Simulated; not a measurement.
**InSbC3: from a guess to a relaxed structure**

Where does this trial cell of InSbC3 go when cell and atoms are let free?

Program: an electronic-structure code. Level of theory: DFT PBE, scalar-relativistic, plane waves, PAW. These are calculated values, not measurements.

### 1 The structure to begin with

Symmetry: Pmmm, No. 47, orthorhombic system. The conventional cell has a = 2.998 Å, b = 5.874 Å, c = 6.021 Å, α = 90.00°, β = 90.00°, γ = 90.00°. In (site symmetry mmm) has 2 Sb at 2.94 Å and 2 In at 3.00 Å in its first shell of neighbours. Sb (site symmetry mmm) is surrounded by 2 C at 2.18 Å. C (site symmetry mm2) has 3 C at 1.66 to 1.71 Å and 1 Sb at 2.18 Å in its first shell of neighbours. Around C (site symmetry mmm) lie 4 C at 1.71 Å.

As a file:

```
In Sb C
1.0
     2.99827    0.00000    0.00000
     0.00000    5.87364    0.00000
     0.00000    0.00000    6.02080
In Sb C
1 1 3
Direct
  0.50000 0.00000 0.00000
  0.50000 0.50000 0.00000
  0.50000 0.50000 0.36182
  0.50000 0.50000 0.63818
  0.00000 0.50000 0.50000
```

A structure generator made this guess: random cell by space group and Wyckoff sites (Pmmm, No. 47). Lengths come from tabulated atomic sizes and are only a guess.

### 2 The guess as it stands, on a coarse mesh

File input.yaml:

```yaml
crystal:
  lattice:
    - [2.99826973, 0.0, 0.0]
    - [0.0, 5.8736448, 0.0]
    - [0.0, 0.0, 6.02080251]
  atoms:
    - { symbol: In, position: [0.5, 0.0, 0.0] }
    - { symbol: Sb, position: [0.5, 0.5, 0.0] }
    - { symbol: C, position: [0.5, 0.5, 0.36182115] }
    - { symbol: C, position: [0.5, 0.5, 0.63817885] }
    - { symbol: C, position: [0.0, 0.5, 0.5] }
basis:
  ecutwfc: 420
kpoints:
  mp_grid: { grid: [6, 4, 4] }
hamiltonian:
  xc: pbe
scf:
  occupations: { method: gaussian, width: 0.1 }
  lower_state_search: "off"
output:
  forces: true
  stress: true
  eigenvalues: true
```

Command:

```console
$ dft run input.yaml --threads 1 --pin off --max-ram 2560MiB --backend cpu --events-out ev --progress --plain --runs-dir out
```

Log, cut to the lines that bear on the results:

```text
[...]
SCF converged after 10 iterations
Free energy (F): -12825.175978 eV
[...]
E sigma→0 (E₀):  -12825.168500 eV
Entropy (-TS):   -0.014957 eV (-2.991 meV/atom)
Fermi energy:    6.513522 eV
[...]
--- Forces (eV/Å), atoms counted from 1 ---
  atom   1  In     0.00000000     0.00000000     0.00000000
  atom   2  Sb     0.00000000     0.00000000     0.00000000
  atom   3  C      0.00000000     0.00000000     2.61955822
  atom   4  C      0.00000000     0.00000000    -2.61955822
  atom   5  C     -0.00000000     0.00000000     0.00000000
[...]
--- Stress (GPa, compression-positive) ---
      -20.169942       0.000000       0.000000
        0.000000       4.159477       0.000000
        0.000000       0.000000       8.037392
  P = ⅓ Tr σ = -2.6577 GPa (-26.577 kbar)
--- Band table (eV; the first three rows and the last of 36) ---
  k-point 0: bands = ["-22.8697", "-22.7527", "-22.7394", "-22.7069", "-22.6291", "-11.4866", "-8.4809", "-8.3242", "-8.2253", "-8.0112", "-7.9464", "-5.1538", "-4.5140", "-1.2190", "0.2170", "0.8385", "2.9717", "4.4769", "4.8026", "4.9647", "6.0091", "7.1935", "7.2513", "10.0957", "10.3636"]
[...]
```

Wall time 10 s (1 thread of Intel Xeon Platinum 8259CL at 2.50GHz (Skylake/Cascade Lake), shared host); peak memory 0.41 GiB.

From the probe: pressure -2.7 GPa, largest force 2.62 eV/Å, gap on this mesh none (metal). A cheap, loose relaxation comes first.

### 3 Coarse relaxation

input.yaml, as its differences from that of step 2:

```diff
@@ -24 +24,6 @@
   eigenvalues: true
+relax:
+  adjacent_minimum: "off"
+  f_tol: 0.04
+  max_steps: 70
+  cell: { stress_tol: 0.4 }
```

Command:

```console
$ dft run input.yaml --threads 1 --pin off --max-ram 2560MiB --backend cpu --events-out ev --progress --plain --runs-dir out
```

Log:

```text
Warning: RAYON_NUM_THREADS=1 ignored (pool sized by the plan → 1); use --threads N
Engine: dft, x86_64-unknown-linux-gnu
Pseudopotentials: kind: paw
Pseudopotential: In, paw, valence charge 13, recommended cutoff 420 eV (normal), In.paw
Pseudopotential: Sb, paw, valence charge 15, recommended cutoff 420 eV (normal), Sb.paw
Pseudopotential: C, paw, valence charge 4, recommended cutoff 420 eV (normal), C.paw
Functional definition: PBE
  parameter kappa = 0.804
  parameter beta = 0.06672455060314922
  exchange = pbe_x(kappa = kappa, mu = beta*pi^2/3)
  correlation = pbe_c(beta = beta)
Crystal: 5 atoms, lattice volume = 106.031 Å³
Basis set: ecut = 420 eV, 2021 PW (Γ), exchange–correlation on 48×80×90 points (8 copies of the dense FFT grid, shifted against one another)
Bands: 25, of which v1, the nominal top of the filled ones, is band 20 counted from 1 (19 counted from 0)
Symmetry: 8 space group operations
Space group: Pmmm (ITA 47), of the structure as read, at distance tolerance 4.7e-5 Å
k-points: 36 of 96
Non-local potential: In, projectors of the file, l = 0: 2, l = 1: 2, l = 2: 2, l = 3: 2
Non-local potential: Sb, projectors of the file, l = 0: 2, l = 1: 2, l = 2: 2, l = 3: 2
Non-local potential: C, projectors of the file, l = 0: 2, l = 1: 2, l = 2: 1
PAW form: soft (Blöchl's): semilocal exchange-correlation on the pseudo side does not see the compensation charge
PAW one-centre angular grid: In, 590 points (default); XC on 64 Gauss nodes
PAW one-centre angular grid: Sb, 590 points (default); XC on 64 Gauss nodes
PAW one-centre angular grid: C, 110 points (default); XC on 64 Gauss nodes
Initial density: superposition of atomic densities (neutral atoms: chi_scale 0, normalization atom), corrected by the library's trained network
Initial wavefunctions: pseudopotential atomic-orbital guess
Functional: x = pbe(κ = 0.804, μ = 0.2195149727645171), c = pbe(β = 0.06672455060314922)
SCF iter   1: F=—  HF=-12825.304524 eV  |F-HF|=—  |Δ(HF+E_count)|=         —  Δρ=1.32e-2  dr2=7.21e-1  ethr=1.77e-3  ⟨swp⟩=6.6  Hψ=4521  notcnv=0
preconditioner: auto → LDOS  [metal: Δε(μ)=0.101 eV  Ē_g=11.489 eV  σ=0.100 eV  W_gap=0.43  n_scr=14 (ndim 8)  ℏωp=19.8 eV  f_vac=0.169  D(μ)=1.54/eV (n_scr^D=8)  β→1.0]
SCF iter   2: F=—  HF=-12825.276612 eV  |F-HF|=—  |Δ(HF+E_count)|=   2.79e-2  Δρ=1.71e-2  dr2=1.04e0  ethr=1.77e-3  ⟨swp⟩=3.0  Hψ=1751  notcnv=0  defer=13
SCF iter   3: F=—  HF=-12825.175484 eV  |F-HF|=—  |Δ(HF+E_count)|=   1.01e-1  Δρ=3.47e-3  dr2=1.55e-2  ethr=1.77e-3  ⟨swp⟩=2.3  Hψ=1397  notcnv=0  defer=10
SCF iter   4: F=—  HF=-12825.175371 eV  |F-HF|=—  |Δ(HF+E_count)|=   1.13e-4  Δρ=1.59e-3  dr2=3.61e-3  ethr=3.88e-5  ⟨swp⟩=2.2  Hψ=1416  notcnv=0  defer=9
SCF iter   5: F=—  HF=-12825.176176 eV  |F-HF|=—  |Δ(HF+E_count)|=   8.05e-4  Δρ=1.01e-3  dr2=2.92e-3  ethr=9.03e-6  ⟨swp⟩=1.3  Hψ=901  notcnv=0  defer=9
SCF iter   6: F=—  HF=-12825.175960 eV  |F-HF|=—  |Δ(HF+E_count)|=   2.16e-4  Δρ=3.28e-4  dr2=2.75e-4  ethr=7.29e-6  ⟨swp⟩=1.5  Hψ=923  notcnv=0  defer=9
SCF iter   7: F=—  HF=-12825.175940 eV  |F-HF|=—  |Δ(HF+E_count)|=   2.06e-5  Δρ=5.60e-5  dr2=8.57e-6  ethr=6.88e-7  ⟨swp⟩=2.1  Hψ=1203  notcnv=0  defer=9
SCF iter   8: F=—  HF=-12825.175979 eV  |F-HF|=—  |Δ(HF+E_count)|=   3.90e-5  Δρ=2.52e-5  dr2=1.87e-6  ethr=2.14e-8  ⟨swp⟩=2.2  Hψ=1335  notcnv=0  defer=8
SCF iter   9: F=—  HF=-12825.175978 eV  |F-HF|=—  |Δ(HF+E_count)|=   2.28e-7  Δρ=8.54e-6  dr2=1.74e-7  ethr=4.66e-9  ⟨swp⟩=2.5  Hψ=1423  notcnv=0  defer=8
SCF iter  10: F=-12825.175978 eV  HF=-12825.175978 eV  |F-HF|=2.34e-9  |Δ(HF+E_count)|=   3.04e-9  Δρ=2.68e-6  dr2=9.23e-9  ethr=2.50e-10  ⟨swp⟩=5.7  Hψ=3292  notcnv=0
SCF 1 converged in 10 iterations: F = -12825.175978 eV  dr2 = 9.23e-9
relax step   1: F+E_penalty+E_count = -12825.17597845 eV  Δ(F+E_penalty+E_count) = +0.000e0 eV  max|allowed force component| = 2.620e0 eV/Å  Δτ_max = 0.0000 Å  P = -2.658 GPa  Ω = 106.031 Å³  (10 SCF iters, dr2 threshold 1.00e-7 eV, accepted)
Crystal: 5 atoms, lattice volume = 106.909 Å³
Basis set: ecut = 420 eV, 2097 PW (Γ), exchange–correlation on 48×80×90 points (8 copies of the dense FFT grid, shifted against one another)
Initial density: handed on by an earlier stage of this run
Initial wavefunctions: those handed on with the density
iter 1 solved again at ethr=2.25e-4 eV; its pass at ethr=3.10e-3 eV (dr2=8.99e-2 eV) is discarded
SCF iter   1: F=—  HF=-12825.961853 eV  |F-HF|=—  |Δ(HF+E_count)|=         —  Δρ=8.63e-3  dr2=9.12e-2  ethr=2.25e-4  ⟨swp⟩=1.1  Hψ=5757  notcnv=0
preconditioner: auto → LDOS  [metal: Δε(μ)=0.063 eV  Ē_g=11.668 eV  σ=0.100 eV  W_gap=0.34  n_scr=18 (ndim 8)  ℏωp=19.7 eV  f_vac=0.180  D(μ)=2.18/eV (n_scr^D=8)  β→1.0]
SCF iter   2: F=—  HF=-12825.943960 eV  |F-HF|=—  |Δ(HF+E_count)|=   1.79e-2  Δρ=3.22e-3  dr2=2.59e-2  ethr=2.25e-4  ⟨swp⟩=2.0  Hψ=1616  notcnv=0
SCF iter   3: F=—  HF=-12825.940067 eV  |F-HF|=—  |Δ(HF+E_count)|=   3.89e-3  Δρ=1.57e-3  dr2=3.96e-3  ethr=6.46e-5  ⟨swp⟩=2.0  Hψ=1571  notcnv=0  defer=3
SCF iter   4: F=—  HF=-12825.939469 eV  |F-HF|=—  |Δ(HF+E_count)|=   5.98e-4  Δρ=5.07e-4  dr2=3.91e-4  ethr=9.91e-6  ⟨swp⟩=2.0  Hψ=1286  notcnv=0  defer=3
SCF iter   5: F=—  HF=-12825.939444 eV  |F-HF|=—  |Δ(HF+E_count)|=   2.46e-5  Δρ=1.49e-4  dr2=3.78e-5  ethr=9.78e-7  ⟨swp⟩=2.0  Hψ=1219  notcnv=0  defer=3
SCF iter   6: F=—  HF=-12825.939438 eV  |F-HF|=—  |Δ(HF+E_count)|=   6.02e-6  Δρ=1.99e-5  dr2=8.71e-7  ethr=9.45e-8  ⟨swp⟩=2.0  Hψ=1273  notcnv=0  defer=3
SCF iter   7: F=-12825.939438 eV  HF=-12825.939438 eV  |F-HF|=1.03e-8  |Δ(HF+E_count)|=   6.83e-8  Δρ=5.87e-6  dr2=3.10e-8  ethr=1.25e-9  ⟨swp⟩=7.2  Hψ=4085  notcnv=0
SCF 2 converged in 7 iterations: F = -12825.939438 eV  dr2 = 3.10e-8
relax step   2: F+E_penalty+E_count = -12825.93943841 eV  Δ(F+E_penalty+E_count) = -7.635e-1 eV  max|allowed force component| = 1.793e0 eV/Å  Δτ_max = 0.0332 Å  P = -1.266 GPa  Ω = 106.909 Å³  energy of the carried Pulay correction = -9.867e-4 eV  (7 SCF iters, dr2 threshold 5.00e-7 eV, accepted)
Crystal: 5 atoms, lattice volume = 107.956 Å³
Basis set: ecut = 420 eV, 2133 PW (Γ), exchange–correlation on 48×80×90 points (8 copies of the dense FFT grid, shifted against one another)
iter 1 solved again at ethr=2.62e-4 eV; its pass at ethr=3.10e-3 eV (dr2=1.05e-1 eV) is discarded
SCF iter   1: F=—  HF=-12826.183576 eV  |F-HF|=—  |Δ(HF+E_count)|=         —  Δρ=7.19e-3  dr2=1.06e-1  ethr=2.62e-4  ⟨swp⟩=1.8  Hψ=5277  notcnv=0
preconditioner: auto → LDOS  [metal: Δε(μ)=0.023 eV  Ē_g=11.889 eV  σ=0.100 eV  W_gap=0.13  n_scr=22 (ndim 8)  ℏωp=19.6 eV  f_vac=0.189  D(μ)=1.93/eV (n_scr^D=8)  β→1.0]
SCF iter   2: F=—  HF=-12826.162331 eV  |F-HF|=—  |Δ(HF+E_count)|=   2.12e-2  Δρ=1.41e-3  dr2=2.90e-3  ethr=2.62e-4  ⟨swp⟩=2.1  Hψ=1233  notcnv=0
SCF iter   3: F=—  HF=-12826.162601 eV  |F-HF|=—  |Δ(HF+E_count)|=   2.69e-4  Δρ=3.81e-4  dr2=1.49e-4  ethr=7.24e-6  ⟨swp⟩=2.2  Hψ=1495  notcnv=0
SCF iter   4: F=—  HF=-12826.162593 eV  |F-HF|=—  |Δ(HF+E_count)|=   7.96e-6  Δρ=1.05e-4  dr2=1.23e-5  ethr=3.73e-7  ⟨swp⟩=2.0  Hψ=1622  notcnv=0
SCF iter   5: F=—  HF=-12826.162590 eV  |F-HF|=—  |Δ(HF+E_count)|=   2.69e-6  Δρ=2.82e-5  dr2=7.78e-7  ethr=3.08e-8  ⟨swp⟩=2.0  Hψ=1624  notcnv=0
SCF iter   6: F=-12826.162590 eV  HF=-12826.162590 eV  |F-HF|=2.92e-8  |Δ(HF+E_count)|=   2.40e-7  Δρ=9.07e-6  dr2=1.03e-7  ethr=1.25e-9  ⟨swp⟩=6.0  Hψ=3867  notcnv=0
SCF 3 converged in 6 iterations: F = -12826.162590 eV  dr2 = 1.03e-7
relax step   3: F+E_penalty+E_count = -12826.16259018 eV  Δ(F+E_penalty+E_count) = -2.232e-1 eV  max|allowed force component| = 1.001e-1 eV/Å  Δτ_max = 0.0466 Å  P = +0.109 GPa  Ω = 107.956 Å³  energy of the carried Pulay correction = -2.153e-3 eV  (6 SCF iters, dr2 threshold 5.00e-7 eV, accepted)
[... from here on, the SCF cycles and remarks between the steps are left out ...]
relax step   4: F+E_penalty+E_count = -12826.19335952 eV  Δ(F+E_penalty+E_count) = -3.077e-2 eV  max|allowed force component| = 7.386e-1 eV/Å  Δτ_max = 0.0108 Å  P = -0.050 GPa  Ω = 108.602 Å³  energy of the carried Pulay correction = -2.866e-3 eV  (7 SCF iters, dr2 threshold 5.00e-7 eV, accepted)
relax step   5: F+E_penalty+E_count = -12826.09463393 eV  Δ(F+E_penalty+E_count) = +9.873e-2 eV  max|allowed force component| = 1.765e0 eV/Å  Δτ_max = 0.0078 Å  P = +3.929 GPa  Ω = 108.924 Å³  energy of the carried Pulay correction = -3.220e-3 eV  (6 SCF iters, dr2 threshold 5.00e-7 eV, rejected (line search))
relax step   6: F+E_penalty+E_count = -12826.25480544 eV  Δ(F+E_penalty+E_count) = -6.145e-2 eV  max|allowed force component| = 1.253e0 eV/Å  Δτ_max = 0.0066 Å  P = -0.408 GPa  Ω = 109.676 Å³  energy of the carried Pulay correction = -4.044e-3 eV  (9 SCF iters, accepted)
relax step   7: F+E_penalty+E_count = -12826.30282104 eV  Δ(F+E_penalty+E_count) = -4.802e-2 eV  max|allowed force component| = 9.028e-1 eV/Å  Δτ_max = 0.0123 Å  P = -0.058 GPa  Ω = 109.977 Å³  energy of the carried Pulay correction = -4.371e-3 eV  (6 SCF iters, dr2 threshold 5.00e-7 eV, accepted)
relax step   8: F+E_penalty+E_count = -12826.33055425 eV  Δ(F+E_penalty+E_count) = -2.773e-2 eV  max|allowed force component| = 4.909e-1 eV/Å  Δτ_max = 0.0163 Å  P = +0.047 GPa  Ω = 108.709 Å³  energy of the carried Pulay correction = -2.984e-3 eV  (5 SCF iters, dr2 threshold 5.00e-7 eV, accepted)
relax step   9: F+E_penalty+E_count = -12826.35469405 eV  Δ(F+E_penalty+E_count) = -2.414e-2 eV  max|allowed force component| = 5.219e-2 eV/Å  Δτ_max = 0.0245 Å  P = +0.125 GPa  Ω = 106.456 Å³  energy of the carried Pulay correction = -4.787e-4 eV  (6 SCF iters, dr2 threshold 5.00e-7 eV, accepted)
relax step  10: F+E_penalty+E_count = -12826.35546953 eV  Δ(F+E_penalty+E_count) = -7.755e-4 eV  max|allowed force component| = 1.607e-2 eV/Å  Δτ_max = 0.0031 Å  P = +0.032 GPa  Ω = 106.539 Å³  energy of the carried Pulay correction = -5.717e-4 eV  (4 SCF iters, dr2 threshold 4.09e-7 eV, accepted)
Basis set: ecut = 420 eV, 2093 PW (Γ), exchange–correlation on 36×90×90 points (8 copies of the dense FFT grid, shifted against one another)
Initial wavefunctions: pseudopotential atomic-orbital guess (no wavefunctions were taken with the density)
iter 1 solved again at ethr=3.32e-7 eV; its pass at ethr=3.10e-3 eV (dr2=1.33e-4 eV) is discarded
SCF iter   1: F=—  HF=-12826.370599 eV  |F-HF|=—  |Δ(HF+E_count)|=         —  Δρ=4.56e-4  dr2=4.09e-5  ethr=3.32e-7  ⟨swp⟩=3.0  Hψ=6635  notcnv=0
preconditioner: auto → LDOS  [metal: Δε(μ)=0.012 eV  Ē_g=12.004 eV  σ=0.100 eV  W_gap=0.07  n_scr=20 (ndim 8)  ℏωp=19.7 eV  f_vac=0.196  D(μ)=3.28/eV (n_scr^D=22)  β→1.0]
SCF iter   2: F=—  HF=-12826.370728 eV  |F-HF|=—  |Δ(HF+E_count)|=   1.29e-4  Δρ=5.41e-5  dr2=2.53e-6  ethr=1.02e-7  ⟨swp⟩=2.0  Hψ=1442  notcnv=0
SCF iter   3: F=—  HF=-12826.370731 eV  |F-HF|=—  |Δ(HF+E_count)|=   3.01e-6  Δρ=2.72e-5  dr2=8.54e-7  ethr=6.32e-9  ⟨swp⟩=2.0  Hψ=1428  notcnv=0
SCF iter   4: F=—  HF=-12826.370730 eV  |F-HF|=—  |Δ(HF+E_count)|=   1.66e-7  Δρ=8.90e-6  dr2=1.04e-7  ethr=2.14e-9  ⟨swp⟩=2.0  Hψ=1261  notcnv=0
SCF iter   5: F=—  HF=-12826.370730 eV  |F-HF|=—  |Δ(HF+E_count)|=   2.10e-8  Δρ=2.40e-6  dr2=6.45e-9  ethr=2.60e-10  ⟨swp⟩=2.0  Hψ=1269  notcnv=0
SCF iter   6: F=-12826.370730 eV  HF=-12826.370730 eV  |F-HF|=1.35e-10  |Δ(HF+E_count)|=   1.01e-9  Δρ=3.66e-7  dr2=2.05e-10  ethr=8.00e-12  ⟨swp⟩=4.9  Hψ=3260  notcnv=0
SCF 11 converged in 6 iterations: F = -12826.370730 eV  dr2 = 2.05e-10
relax step  11: F+E_penalty+E_count = -12826.37073041 eV  Δ(F+E_penalty+E_count) = -1.526e-2 eV  max|allowed force component| = 3.374e-3 eV/Å  Δτ_max = 0.0000 Å  P = +0.169 GPa  Ω = 106.539 Å³  stress off target by 3.43e-1 GPa  SCF on the basis re-selected at this cell (its energy is not comparable with the rows above)  (6 SCF iters)
basis re-selected at this cell: Δ(F+E_penalty+E_count) = -1.526e-2 eV, ΔP = +0.137 GPa vs the last step (what re-selecting the basis moved, of the pressure what is left beyond the Pulay correction that the steps carried, after the strain that the cell walked since its last selection, with what the two solves' SCF thresholds leave and, on support functions, any second-order correction that the steps lacked; it is no measure of the basis error at this ecutwfc). The dense FFT grid was sized anew with the basis: this SCF ran on 18×45×45 points, the steps before it on 24×40×45, so part of this shift can come from that change (see relax.cell in the input reference). This SCF's stress stands 3.43e-1 GPa from its target on what of the cell is left free (relax.cell.stress_tol is 4.00e-1 GPa) and its largest allowed force component is 3.37e-3 eV/Å (relax.f_tol is 4.00e-2 eV/Å): within both
SCF converged after 6 iterations
Free energy (F): -12826.370730 eV
Harris-Foulkes:  -12826.370730 eV  (|F-HF|=1.35e-10)
Internal energy: -12826.354314 eV  (E = F + TS)
E sigma→0 (E₀):  -12826.362522 eV
Entropy (-TS):   -0.016416 eV (-3.283 meV/atom)
Fermi energy:    6.395018 eV
--- Per-component energies (eV) ---
  E_band       = -324.914793
  E_kinetic    = 704.363324
  E_local      = -4465.239163  (includes V_loc(G=0)·N_el)
  E_nonlocal   = 809.108630
  E_hartree    = 1903.690188
  E_xc         = -494.493126
  E_vxc        = -369.390165  (∫ρ·V_xc dr)
  E_paw        = -9023.288966  (= ΣΔE_a)
  E_vpaw       = -811.137612  (= ΣTr[D̂ρ^β])
  E_aug_tail   = 0.000041  (compensation charges beyond the density's cutoff)
  E_ewald      = -2260.495242
  E_smearing   = -0.016416  (= −TS)
  E_closure    = 0.000000  (closes the sum)
  Σ components = -12826.370730   (vs F -12826.370730, Δ=0.00e0)
--- Forces (eV/Å), atoms counted from 1 ---
  atom   1  In     0.00000000     0.00000000     0.00000000
  atom   2  Sb     0.00000000     0.00000000     0.00000000
  atom   3  C      0.00000000     0.00000000    -0.00337375
  atom   4  C      0.00000000     0.00000000     0.00337375
  atom   5  C      0.00000000     0.00000000     0.00000000
  max |Σ_I F_I| component: 0.00e0 eV/Å
--- Stress (GPa, compression-positive) ---
       -0.116684       0.000000       0.000000
        0.000000       0.343107       0.000000
        0.000000       0.000000       0.280107
  P = ⅓ Tr σ = 0.1688 GPa (1.688 kbar)
--- Band table (eV; the first three rows and the last of 36) ---
  k-point 0: bands = ["-23.0258", "-22.6566", "-22.6474", "-22.5792", "-22.4686", "-12.9600", "-9.2173", "-8.4610", "-8.3869", "-8.0079", "-7.9382", "-5.6245", "-5.2211", "-1.0582", "-0.5203", "0.0321", "2.1913", "3.1033", "3.3337", "5.5170", "6.5213", "7.8541", "8.3745", "9.8336", "11.2704"]
  k-point 1: bands = ["-23.0258", "-22.6565", "-22.6474", "-22.5792", "-22.4686", "-12.9560", "-9.2175", "-8.4649", "-8.3870", "-8.0079", "-7.9382", "-6.2714", "-4.1634", "-1.0566", "-0.4575", "-0.0120", "0.9116", "1.9497", "5.6292", "5.9549", "6.4317", "7.8228", "8.3776", "10.5020", "10.6621"]
  k-point 2: bands = ["-23.0258", "-22.6565", "-22.6474", "-22.5792", "-22.4686", "-12.9521", "-9.2177", "-8.4692", "-8.3871", "-8.0079", "-7.9382", "-6.5511", "-3.2390", "-1.0550", "-0.6102", "-0.3872", "0.2054", "1.7278", "5.9181", "6.4340", "7.7920", "7.7944", "8.2653", "9.7850", "10.0356"]
  k-point 35: bands = ["-22.8110", "-22.7010", "-22.6491", "-22.6221", "-22.3386", "-10.3205", "-8.6974", "-8.6434", "-8.3238", "-8.2911", "-7.7543", "-7.6733", "-2.4983", "-1.5145", "1.2488", "1.7195", "1.9834", "3.6002", "4.0772", "4.5967", "4.8234", "7.5584", "10.3344", "10.6586", "10.9045"]
--- Relaxed structure (10 steps of the walk, 9 accepted, 1 SCFs on fresh bases) ---
  F+E_penalty+E_count = -12826.37073041 eV   max|allowed force component| = 3.374e-3 eV/Å   (the final SCF, on the basis selected at the relaxed cell)
  cell:  # Å, volume = 106.5389 Å³
    - [2.660780229380833, 0.0, 0.0]
    - [0.0, 6.1236417138921295, 0.0]
    - [0.0, 0.0, 6.538667362123775]
  atoms:
    - { symbol: In, position: [0.5, 0.0, 2.8812163712322255e-20] }
    - { symbol: Sb, position: [0.5, 0.5, 2.8812163712322255e-20] }
    - { symbol: C, position: [0.5, 0.5, 0.3664340738018678] }
    - { symbol: C, position: [0.5, 0.5, 0.6335659261981322] }
    - { symbol: C, position: [8.029339076454762e-37, 0.5, 0.5] }
```

Wall time 99 s (1 thread of Intel Xeon Platinum 8259CL at 2.50GHz (Skylake/Cascade Lake), shared host); peak memory 0.43 GiB.

Step by step:

```csv
step,E - E(step 1) (eV/cell),largest force component (eV/Å),pressure (GPa),volume (Å³)
1,0.0000,2.6196,-2.66,106.03
2,-0.7635,1.7932,-1.27,106.91
3,-0.9866,0.1001,0.11,107.96
4,-1.0174,0.7386,-0.05,108.60
5,-0.9187,1.7654,3.93,108.92
6,-1.0788,1.2530,-0.41,109.68
7,-1.1268,0.9028,-0.06,109.98
8,-1.1546,0.4909,0.05,108.71
9,-1.1787,0.0522,0.12,106.46
10,-1.1795,0.0161,0.03,106.54
11,-1.1948,0.0034,0.17,106.54
```

Step 1 is the start. Step 11 repeats the geometry before it on a plane-wave basis chosen anew for that cell, so its energy need not be comparable with the rows above. Step 5 was tried and not accepted.

|  | before | after | change |
| --- | --- | --- | --- |
| a (Å) | 2.998 | 2.661 | -11.3 % |
| b (Å) | 5.874 | 6.124 | +4.3 % |
| c (Å) | 6.021 | 6.539 | +8.6 % |
| volume (Å³/atom) | 21.21 | 21.31 | +0.5 % |
| shortest distance (Å) | 1.664 | 1.591 | -4.4 % |
| space group (0.01 Å) | Pmmm | Pmmm | same |

The run keeps the 8 symmetry operations of the start, so it could not have lowered the symmetry.

(Part 1 of 3 ends here.)
